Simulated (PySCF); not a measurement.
# 3-methylcyclohexanone: runs on many settings

Which settings matter for 3-methylcyclohexanone (`C[C@@H]1CCCC(=O)C1`)?

Programs: PySCF 2.14.0, with density-fitted response routines of our own. Each step states its level of theory. These are calculated values for one molecule in the gas phase, unless marked as measured. Atoms are numbered from 0 throughout.

### Step 1. Starting geometry

20 atoms, charge 0, multiplicity 1; geometry from: GFN2-xTB.

Bonds of the start (Å): C0–C1 1.53, C1–C2 1.53, C2–C3 1.52, C3–C4 1.53, C4–C5 1.51, C5–O6 1.20, C5–C7 1.51, C7–C1 1.53, C0–H8 1.09, C0–H9 1.09, C0–H10 1.09, C1–H11 1.10, C2–H12 1.09, C2–H13 1.09, C3–H14 1.09, C3–H15 1.09, C4–H16 1.09, C4–H17 1.09, C7–H18 1.09, C7–H19 1.09.

### Step 2. Shielding tensors: PBE0/pcSseg-1

What the job is given:

```
{"job": {"kind": "nmr", "xc": "PBE0", "basis": "pcSseg-1"}, "charge": 0, "multiplicity": 1}
C     -2.331335    -0.278369     0.311411
C     -0.940818     0.221626    -0.068795
C     -0.170491    -0.833160    -0.861596
C      1.209025    -0.314133    -1.250523
C      2.015266     0.064558    -0.005870
C      1.246588     1.062973     0.828033
O      1.698003     2.127450     1.166817
C     -0.146703     0.605358     1.187163
H     -2.258688    -1.170706     0.929951
H     -2.902226    -0.524661    -0.581015
H     -2.874989     0.482729     0.866141
H     -1.049945     1.116524    -0.691770
H     -0.067268    -1.738163    -0.257345
H     -0.731392    -1.094783    -1.761162
H      1.750880    -1.073641    -1.817362
H      1.101360     0.565753    -1.889264
H      2.981443     0.488494    -0.282746
H      2.187914    -0.827579     0.601226
H     -0.064212    -0.268530     1.838514
H     -0.657559     1.398938     1.735156
```

Level: GIAO PBE0/pcSseg-1 NMR shielding, non-relativistic, gas phase.

Command:

```bash
OMP_NUM_THREADS=1 python probes_run.py task.json out
```

One launch serves the whole session: the jobs run in the order shown.

What it wrote:

```text
coarse grid: 16128 points
cycle   1  E = -348.5515178586  dE =  1.066e+00  |g| = 8.089e-01  |ddm| = 3.892e+00
cycle   2  E = -348.2349732918  dE =  3.165e-01  |g| = 1.529e+00  |ddm| = 2.353e+00
cycle   3  E = -348.6808863354  dE = -4.459e-01  |g| = 2.000e-01  |ddm| = 1.784e+00
cycle   4  E = -348.6898516245  dE = -8.965e-03  |g| = 5.729e-02  |ddm| = 2.066e-01
cycle   5  E = -348.6905731224  dE = -7.215e-04  |g| = 1.256e-02  |ddm| = 6.115e-02
cycle   6  E = -348.6906056367  dE = -3.251e-05  |g| = 4.058e-03  |ddm| = 1.281e-02
cycle   7  E = -348.6906091349  dE = -3.498e-06  |g| = 8.606e-04  |ddm| = 4.091e-03
final grid: 154128 points
cycle   8  E = -348.7521323004  dE = -4.337e-05  |g| = 1.435e-02  |ddm| = 3.981e-02
cycle   9  E = -348.7520320000  dE =  1.003e-04  |g| = 2.691e-02  |ddm| = 3.172e-02
cycle  10  E = -348.7521743839  dE = -1.424e-04  |g| = 2.930e-03  |ddm| = 2.233e-02
cycle  11  E = -348.7521761681  dE = -1.784e-06  |g| = 2.900e-04  |ddm| = 2.345e-03
cycle  12  E = -348.7521761864  dE = -1.824e-08  |g| = 1.036e-04  |ddm| = 4.602e-04
cycle  13  E = -348.7521761886  dE = -2.266e-09  |g| = 3.144e-05  |ddm| = 1.058e-04
cycle  14  E = -348.7521761889  dE = -2.274e-10  |g| = 4.488e-06  |ddm| = 2.741e-05
converged SCF energy = -348.7521761889

GIAO shielding tensors (ppm)
atom      isotropic    diamagn.    paramagn.     s11        s22        s33       span
  0 C      161.350     245.564     -84.214    145.103    151.392    187.553     42.450
  1 C      147.344     247.498    -100.154    140.154    142.309    159.569     19.415
  2 C      148.845     248.591     -99.746    138.169    148.720    159.646     21.477
  3 C      156.023     247.264     -91.241    144.912    153.639    169.517     24.605
  4 C      142.299     251.635    -109.337    130.686    133.380    162.830     32.144
  5 C      -26.772     247.482    -274.254   -109.694    -75.242    104.620    214.314
  6 O     -341.338     396.190    -737.528   -924.278   -408.982    309.246   1233.525
  7 C      133.343     252.178    -118.834    115.020    129.270    155.739     40.720
  8 H       30.879      29.846       1.032     27.379     29.164     36.093      8.714
  9 H       30.425      29.181       1.245     26.048     28.010     37.218     11.170
 10 H       30.560      29.116       1.444     26.007     28.135     37.539     11.532
 11 H       30.122      32.998      -2.876     26.995     28.895     34.476      7.481
 12 H       30.549      32.317      -1.768     26.832     30.184     34.631      7.799
 13 H       29.923      31.688      -1.765     25.282     29.213     35.276      9.995
 14 H       29.609      29.548       0.062     24.404     27.815     36.609     12.206
 15 H       30.087      30.859      -0.772     26.002     28.531     35.728      9.726
 16 H       29.448      29.543      -0.095     25.628     27.754     34.963      9.335
 17 H       29.549      30.296      -0.747     26.614     28.041     33.992      7.378
 18 H       29.825      31.871      -2.046     27.260     29.062     33.154      5.894
 19 H       29.490      31.917      -2.427     25.585     28.704     34.182      8.596
```

It took 51 s on 1 thread of Arm Neoverse N1, shared host; peak memory 0.79 GiB.

Shifts follow as δ = σ(reference) − σ, with reference shieldings (ppm) from runs at the same level and on the same kind of geometry: 1H TMS 31.72, 13C TMS 186.9, 17O H2O 336.1. The references are single molecules in the gas phase, so shifts against H2O, NH3, PH3, H3PO4 or CFCl3 are not on the usual liquid scales and can be off by tens of ppm. Atoms listed in one row are averaged.

```
      atoms                             environment  σ (ppm)  δ (ppm)  δ scaled to CDCl3
         C5                  ketone carbonyl carbon    -26.8    213.7              206.7
         C7                 sp3 CH2 α to a carbonyl    133.3     53.6               50.4
         C4                 sp3 CH2 α to a carbonyl    142.3     44.6               41.6
         C1                        sp3 CH in a ring    147.3     39.6               36.7
         C2                       sp3 CH2 in a ring    148.8     38.1               35.3
         C3                       sp3 CH2 in a ring    156.0     30.9               28.2
         C0                           methyl carbon    161.3     25.6               23.0
        H16  hydrogen on an sp3 CH2 α to a carbonyl    29.45     2.27               2.24
        H19  hydrogen on an sp3 CH2 α to a carbonyl    29.49     2.23               2.20
        H17  hydrogen on an sp3 CH2 α to a carbonyl    29.55     2.17               2.15
        H14        hydrogen on an sp3 CH2 in a ring    29.61     2.11               2.09
        H18  hydrogen on an sp3 CH2 α to a carbonyl    29.83     1.89               1.89
        H13        hydrogen on an sp3 CH2 in a ring    29.92     1.79               1.80
        H15        hydrogen on an sp3 CH2 in a ring    30.09     1.63               1.64
        H11         hydrogen on an sp3 CH in a ring    30.12     1.60               1.61
        H12        hydrogen on an sp3 CH2 in a ring    30.55     1.17               1.21
H8, H9, H10             hydrogen on a methyl carbon    30.62     1.10               1.14
         O6                           ketone oxygen   -341.3    677.4                  –
```

The scaled column applies a straight-line fit of computed shieldings to shifts measured in CDCl3 (root-mean-square error 0.16 ppm for H, 1.9 ppm for C).

The run also stored atomic charges by several schemes (e):

```csv
atoms,Mulliken,IAO,Hirshfeld,ESP fit
C0,-0.17,-0.42,-0.12,-0.67
C1,-0.40,-0.09,-0.02,0.46
C2,-0.18,-0.26,-0.07,-0.29
C3,-0.21,-0.25,-0.06,0.07
C4,-0.21,-0.32,-0.08,-0.24
C5,0.20,0.39,0.17,0.58
O6,-0.35,-0.41,-0.24,-0.51
C7,-0.15,-0.32,-0.08,-0.41
```

Mayer bond orders: C0–C1 1.05, C1–C2 0.99, C2–C3 1.04, C3–C4 1.03, C4–C5 0.98, C5–O6 2.04, C5–C7 0.99, C7–C1 0.98.

Ring of atoms C1, C2, C3, C4, C5, C7: NICS(0) -0.8, NICS(1) -1.9, NICS(1)zz 2.2 ppm (means of both faces). The ring holds saturated atoms, so no π current runs round it: these values come from its σ bonds, any local π bonds and neighbouring rings, and say nothing of aromaticity.

### Step 3. Excited states and response: PBE0/def2-SVPD

Same as in step 2 but for these lines:

```diff
@@ -1,2 +1,2 @@
-{"job": {"kind": "nmr", "xc": "PBE0", "basis": "pcSseg-1"}, "charge": 0, "multiplicity": 1}
+{"job": {"kind": "uv", "xc": "PBE0", "basis": "def2-SVPD", "nstates": 6, "ntriplets": 2}, "charge": 0, "multiplicity": 1}
 C     -2.331335    -0.278369     0.311411
```

Method: TDDFT PBE0/def2-SVPD, vertical, gas phase, core orbitals frozen in the response.

What it wrote:

```text
coarse grid: 16128 points
cycle   1  E = -348.3710630713  dE =  9.904e-01  |g| = 7.765e-01  |ddm| = 6.828e+00
cycle   2  E = -348.0482623945  dE =  3.228e-01  |g| = 1.508e+00  |ddm| = 3.317e+00
cycle   3  E = -348.4959607656  dE = -4.477e-01  |g| = 1.896e-01  |ddm| = 2.479e+00
cycle   4  E = -348.5041644755  dE = -8.204e-03  |g| = 5.566e-02  |ddm| = 3.558e-01
cycle   5  E = -348.5048750660  dE = -7.106e-04  |g| = 1.204e-02  |ddm| = 1.273e-01
cycle   6  E = -348.5049064518  dE = -3.139e-05  |g| = 3.702e-03  |ddm| = 3.228e-02
cycle   7  E = -348.5049094524  dE = -3.001e-06  |g| = 8.104e-04  |ddm| = 7.186e-03
final grid: 154128 points
cycle   8  E = -348.5651501914  dE = -5.416e-05  |g| = 1.340e-02  |ddm| = 2.222e-01
cycle   9  E = -348.5650604882  dE =  8.970e-05  |g| = 2.501e-02  |ddm| = 5.274e-02
cycle  10  E = -348.5651881750  dE = -1.277e-04  |g| = 2.803e-03  |ddm| = 3.316e-02
cycle  11  E = -348.5651898615  dE = -1.686e-06  |g| = 3.077e-04  |ddm| = 4.121e-03
cycle  12  E = -348.5651898836  dE = -2.206e-08  |g| = 1.059e-04  |ddm| = 1.293e-03
cycle  13  E = -348.5651898860  dE = -2.454e-09  |g| = 3.434e-05  |ddm| = 3.135e-04
cycle  14  E = -348.5651898863  dE = -2.807e-10  |g| = 4.472e-06  |ddm| = 7.956e-05
converged SCF energy = -348.5651898863

Static polarisability (au): isotropic 82.842, principal 69.516 85.275 93.735

Singlet excitations
state   eV       nm        f      main configurations
  1   4.3087    287.8   0.00001   H->L 0.96
  2   6.7386    184.0   0.01985   H->L+1 0.82
  3   7.0684    175.4   0.00075   H->L+2 0.84
  4   7.2409    171.2   0.00670   H->L+3 0.74, H->L+2 0.11
  5   7.3131    169.5   0.00666   H-1->L 0.69, H-2->L 0.15
  6   7.4168    167.2   0.01806   H->L+4 0.80

Triplet excitations (Tamm-Dancoff, eV): 3.7109 5.9418
```

It took 88 s on 1 thread of Arm Neoverse N1, shared host; peak memory 0.98 GiB.

The orbitals next to the gap, with their largest atomic shares:

```
orbital     eV                         atoms
 HOMO−3  -9.48    C1 19 %, C2 15 %, H11 12 %
 HOMO−2  -9.26     C2 16 %, C3 13 %, O6 11 %
 HOMO−1  -9.10     C2 19 %, C1 19 %, C7 11 %
   HOMO  -7.00     O6 56 %, C5 12 %, C7 10 %
   LUMO  -0.46      C5 34 %, O6 31 %, C4 6 %
 LUMO+1   0.74      C0 15 %, C2 9 %, H13 9 %
 LUMO+2   1.10  H15 14 %, H11 13 %, H18 12 %
```

With each of the 6 states as a Gaussian band of 0.4 eV half-width at 1/e, the curve within the window shown has maxima at 170 nm (ε 1,300) L/(mol cm). Beyond the last state computed it falls off for lack of states. The curve at chosen wavelengths:

nm, ε (L/mol/cm) and a bar:
```
      161        584 ##############
      168       1292 ##############################
      175       1217 ############################
      182       1023 ########################
      189        715 #################
      196        296 #######
      203         72 ##
      209         15 
      216          2 
      223          0 
      230          0 
      237          0 
      244          0 
      251          0 
      258          0 
      265          0 
      272          0 
      279          0 
      286          0 
      292          0 
      299          0 
      306          0 
      313          0 
      320          0 
      327          0 
      334          0
```

Further results of this job:

| property | computed |
| --- | --- |
| dipole moment (D) | 3.42 |
| polarisability (Å³) | 12.28 |
| HOMO–LUMO gap (eV) | 6.54 |
| −ε(HOMO) (eV) | 7.00 |

### Step 4. NMR shieldings: PBE0/pcSseg-1

Same as in step 3 but for these lines:

```diff
@@ -1,2 +1,2 @@
-{"job": {"kind": "uv", "xc": "PBE0", "basis": "def2-SVPD", "nstates": 6, "ntriplets": 2}, "charge": 0, "multiplicity": 1}
+{"job": {"kind": "nmr", "xc": "PBE0", "basis": "pcSseg-1", "pop": true, "scf": {"aux": "def2-qzvpp-jkfit"}}, "charge": 0, "multiplicity": 1}
 C     -2.331335    -0.278369     0.311411
```

Level: GIAO PBE0/pcSseg-1 NMR shielding, non-relativistic, gas phase.

What it wrote:

```text
final grid: 154128 points
cycle   1  E = -348.6125285990  dE =  1.070e+00  |g| = 8.127e-01  |ddm| = 3.890e+00
cycle   2  E = -348.2866147359  dE =  3.259e-01  |g| = 1.543e+00  |ddm| = 2.389e+00
cycle   3  E = -348.7427164093  dE = -4.561e-01  |g| = 1.969e-01  |ddm| = 1.821e+00
cycle   4  E = -348.7514183450  dE = -8.702e-03  |g| = 5.823e-02  |ddm| = 2.067e-01
cycle   5  E = -348.7521697915  dE = -7.514e-04  |g| = 1.248e-02  |ddm| = 6.153e-02
cycle   6  E = -348.7522018842  dE = -3.209e-05  |g| = 4.042e-03  |ddm| = 1.272e-02
cycle   7  E = -348.7522053718  dE = -3.488e-06  |g| = 8.491e-04  |ddm| = 4.125e-03
cycle   8  E = -348.7522055128  dE = -1.410e-07  |g| = 2.285e-04  |ddm| = 1.338e-03
cycle   9  E = -348.7522055235  dE = -1.069e-08  |g| = 6.384e-05  |ddm| = 2.621e-04
cycle  10  E = -348.7522055244  dE = -9.325e-10  |g| = 1.207e-05  |ddm| = 8.901e-05
converged SCF energy = -348.7522055244

GIAO shielding tensors (ppm)
atom      isotropic    diamagn.    paramagn.     s11        s22        s33       span
  0 C      161.348     245.564     -84.216    145.101    151.391    187.552     42.451
  1 C      147.344     247.497    -100.154    140.153    142.309    159.570     19.417
  2 C      148.845     248.591     -99.746    138.169    148.721    159.646     21.477
  3 C      156.024     247.263     -91.239    144.913    153.640    169.519     24.605
  4 C      142.299     251.635    -109.336    130.686    133.380    162.830     32.144
  5 C      -26.773     247.482    -274.255   -109.695    -75.242    104.619    214.315
  6 O     -341.335     396.190    -737.525   -924.271   -408.980    309.246   1233.517
  7 C      133.342     252.178    -118.835    115.019    129.270    155.739     40.720
  8 H       30.879      29.846       1.032     27.379     29.164     36.092      8.713
  9 H       30.425      29.181       1.245     26.048     28.010     37.218     11.170
 10 H       30.560      29.116       1.444     26.007     28.135     37.539     11.532
 11 H       30.122      32.998      -2.876     26.995     28.894     34.476      7.481
 12 H       30.549      32.317      -1.768     26.832     30.184     34.631      7.799
 13 H       29.923      31.688      -1.764     25.282     29.212     35.276      9.995
 14 H       29.610      29.548       0.062     24.404     27.815     36.610     12.206
 15 H       30.087      30.859      -0.772     26.002     28.531     35.728      9.726
 16 H       29.448      29.543      -0.095     25.628     27.754     34.963      9.335
 17 H       29.549      30.296      -0.747     26.614     28.041     33.992      7.378
 18 H       29.825      31.871      -2.046     27.260     29.062     33.154      5.894
 19 H       29.490      31.917      -2.427     25.585     28.704     34.182      8.596
```

Wall time 49 s (1 thread of Arm Neoverse N1, shared host); peak memory 0.8 GiB.

In short: δ C5 213.7, C7 53.6, C4 44.6, C1 39.6, H16 2.27, H19 2.23 ppm.

[end of part 1 of 2]
